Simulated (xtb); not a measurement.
# GeSi2H7F (SMILES [F][GeH]([SiH3])[SiH3]): GFN2-xTB

Aim: a structure relaxation of GeSi2H7F. 

Program for the calculation: xtb 6.7.1 later snapshot.

1 further run of the same task is left out (set aside as unsound or not needed).

## 1. Starting point

GeSi2H7F has 11 atoms, charge 0, and is taken as a singlet. As SMILES, `[F][GeH]([SiH3])[SiH3]`. Geometry: relaxed at PBE0-D4/def2-TZVP. The run starts from this shape.

Bond lengths: F1–Ge2 1.760 Å, Ge2–Si3 2.389 Å, Ge2–Si4 2.389 Å, Ge2–H5 1.544 Å, Si3–H6 1.485 Å, Si3–H7 1.488 Å, Si3–H8 1.485 Å, Si4–H9 1.485 Å, Si4–H10 1.488 Å, Si4–H11 1.485 Å. Some angles: F1–Ge2–Si3 106.0°, F1–Ge2–Si4 106.0°, Si3–Ge2–Si4 115.3°, F1–Ge2–H5 104.8°, Si3–Ge2–H5 111.9°, Si4–Ge2–H5 111.9°, Ge2–Si3–H6 110.5°, Ge2–Si3–H7 108.3°, Ge2–Si3–H8 109.5°, Ge2–Si4–H9 109.4°.

## 2. A structure relaxation at GFN2-xTB

mol.xyz reads:

```xyz
11

F     -2.021300     1.100700     0.322900
Ge    -0.366600     0.790300    -0.189000
Si     0.880600     0.412200     1.812700
Si    -0.480000    -1.065200    -1.688900
H      0.073200     2.085000    -0.906100
H      0.790900     1.590400     2.712100
H      2.301900     0.179100     1.440400
H      0.353500    -0.791800     2.504100
H     -0.999200    -2.254200    -0.966200
H      0.894300    -1.353400    -2.180200
H     -1.362100    -0.750100    -2.841200
```

The run is started by

```sh
$ xtb mol.xyz --gfn 2 -o vtight > out.txt
```

Standard output:

```text
* xtb version 6.7.1
[...]
          :  # basis functions                  41          :
[...]
          :  # electrons                        26          :
[...]
          :  Hamiltonian                  GFN2-xTB          :
[...]
          :  net charge                          0          :
          :  unpaired electrons                  0          :
[...]
   *** convergence criteria satisfied after 12 iterations ***
[...]
   *** GEOMETRY OPTIMIZATION CONVERGED AFTER 22 ITERATIONS ***
[...]
   *** convergence criteria satisfied after 3 iterations ***
[...]
         ::                     SUMMARY                     ::
         :::::::::::::::::::::::::::::::::::::::::::::::::::::
         :: total energy             -13.748326597502 Eh    ::
         :: gradient norm              0.000053904942 Eh/a0 ::
         :: HOMO-LUMO gap              3.892286292740 eV    ::
         ::.................................................::
         :: SCC energy               -13.817172624467 Eh    ::
         :: -> isotropic ES            0.039094454461 Eh    ::
         :: -> anisotropic ES          0.001653060651 Eh    ::
         :: -> anisotropic XC          0.003879595624 Eh    ::
         :: -> dispersion             -0.007159167947 Eh    ::
         :: repulsion energy           0.068846026965 Eh    ::
         :: add. restraining           0.000000000000 Eh    ::
         :: total charge               0.000000000000 e     ::
         :::::::::::::::::::::::::::::::::::::::::::::::::::::
[...]
        13        2.0000           -0.3700023             -10.0683 (HOMO)
        14                         -0.2269634              -6.1760 (LUMO)
[...]
     #   Z          covCN         q      C6AA      α(0)
     1   9          0.711    -0.353    12.948     4.249
     2  32          3.484     0.132   172.041    23.696
     3  14          3.679     0.432    98.980    19.061
     4  14          3.679     0.432    98.980    19.061
     5   1          0.923    -0.098     5.487     3.663
     6   1          0.919    -0.073     4.694     3.388
     7   1          0.918    -0.108     5.857     3.785
     8   1          0.918    -0.092     5.292     3.598
     9   1          0.918    -0.092     5.290     3.597
    10   1          0.918    -0.108     5.857     3.785
    11   1          0.919    -0.073     4.694     3.389
[...]
     #   Z sym  total        # sym  WBO       # sym  WBO       # sym  WBO
 ---------------------------------------------------------------------------
     1   9      1.109 --     2      1.058
     2  32      3.628 --     1      1.058     5      0.845     3      0.724
                             4      0.724
     3  14      3.566 --     7      0.883     8      0.881     6      0.879
                             2      0.724     4      0.122
     4  14      3.566 --    10      0.883     9      0.881    11      0.879
                             2      0.724     3      0.122
     5   1      0.990 --     2      0.845
     6   1      0.986 --     3      0.879
     7   1      0.988 --     3      0.883
     8   1      0.991 --     3      0.881
     9   1      0.991 --     4      0.881
    10   1      0.988 --     4      0.883
[...]
molecular dipole:
                 x           y           z       tot (Debye)
 q only:        1.080      -0.742      -0.107
   full:        1.048      -0.602      -0.154       3.096
molecular quadrupole (traceless):
[...]
          | TOTAL ENERGY              -13.748326597502 Eh   |
          | GRADIENT NORM               0.000053904942 Eh/α |
          | HOMO-LUMO GAP               3.892286292740 eV   |
           -------------------------------------------------
[...]
```

Standard error:

```text
normal termination of xtb
```

It also wrote xtbopt.xyz:

```text
11
 energy: -13.748326597502 gnorm: 0.000053904942 xtb: 6.7.1
F           -1.89070282909867        0.94237510565418        0.33896121904577
Ge          -0.19474692846349        0.54689547168386       -0.15319916027333
Si           0.91809450834055        0.50829802941573        1.94404746956802
Si          -0.55132866908943       -1.08761019842036       -1.83832624970632
H            0.08055478062219        1.91249632489423       -0.83628497163926
H            0.72951285393841        1.75415694412594        2.68628157133872
H            2.35076559815319        0.31423087116152        1.70308313026693
H            0.43670176890476       -0.61364611305387        2.75354692572760
H           -1.12295239188615       -2.30288548727910       -1.25342741224467
H            0.74517253862884       -1.43238020171174       -2.42865917165706
H           -1.43587123005057       -0.59893074647279       -2.89542335042966
```

It took 0.23 s on 1 thread of Arm Neoverse N1, shared host.

Step by step:

```csv
step,energy from the first frame kept (eV)
0,0.0000
1,-0.0880
2,-0.1162
3,-0.1234
4,-0.1299
5,-0.1357
6,-0.1395
7,-0.1414
8,-0.1423
9,-0.1436
10,-0.1446
11,-0.1454
12,-0.1457
13,-0.1459
14,-0.1460
15,-0.1461
16,-0.1462
17,-0.1462
18,-0.1462
19,-0.1462
20,-0.1462
21,-0.1462
```

After the run. Bond lengths: F1–Ge2 1.810 Å, Ge2–Si3 2.375 Å, Ge2–Si4 2.375 Å, Ge2–H5 1.552 Å, Si3–H6 1.462 Å, Si3–H7 1.466 Å, Si3–H8 1.465 Å, Si4–H9 1.465 Å, Si4–H10 1.466 Å, Si4–H11 1.462 Å. Some angles: F1–Ge2–Si3 101.7°, F1–Ge2–Si4 101.7°, Si3–Ge2–Si4 133.3°, F1–Ge2–H5 95.4°, Si3–Ge2–H5 108.7°, Si4–Ge2–H5 108.7°, Ge2–Si3–H6 112.0°, Ge2–Si3–H7 108.4°, Ge2–Si3–H8 110.3°, Ge2–Si4–H9 110.3°.

## 3. Summary of results

Level: GFN2-xTB.

| quantity | value |
| --- | --- |
| total energy at the end | -13.74833 Eh |
| dipole moment | 3.10 D |
| HOMO energy | -10.07 eV |
| LUMO energy | -6.18 eV |
| HOMO–LUMO gap | 3.89 eV |
| dispersion energy | -18.80 kJ/mol |
| mean polarisability (D4 model) | 91.3 bohr³ |

In words: At the final geometry: Bond lengths: F1–Ge2 1.810 Å, Ge2–Si3 2.375 Å, Ge2–Si4 2.375 Å, Ge2–H5 1.552 Å, Si3–H6 1.462 Å, Si3–H7 1.466 Å, Si3–H8 1.465 Å, Si4–H9 1.465 Å, Si4–H10 1.466 Å, Si4–H11 1.462 Å. Some angles: F1–Ge2–Si3 101.7°, F1–Ge2–Si4 101.7°, Si3–Ge2–Si4 133.3°, F1–Ge2–H5 95.4°, Si3–Ge2–H5 108.7°, Si4–Ge2–H5 108.7°, Ge2–Si3–H6 112.0°, Ge2–Si3–H7 108.4°, Ge2–Si3–H8 110.3°, Ge2–Si4–H9 110.3°. The optimisation took 22 steps and changed the energy by -0.146 eV.
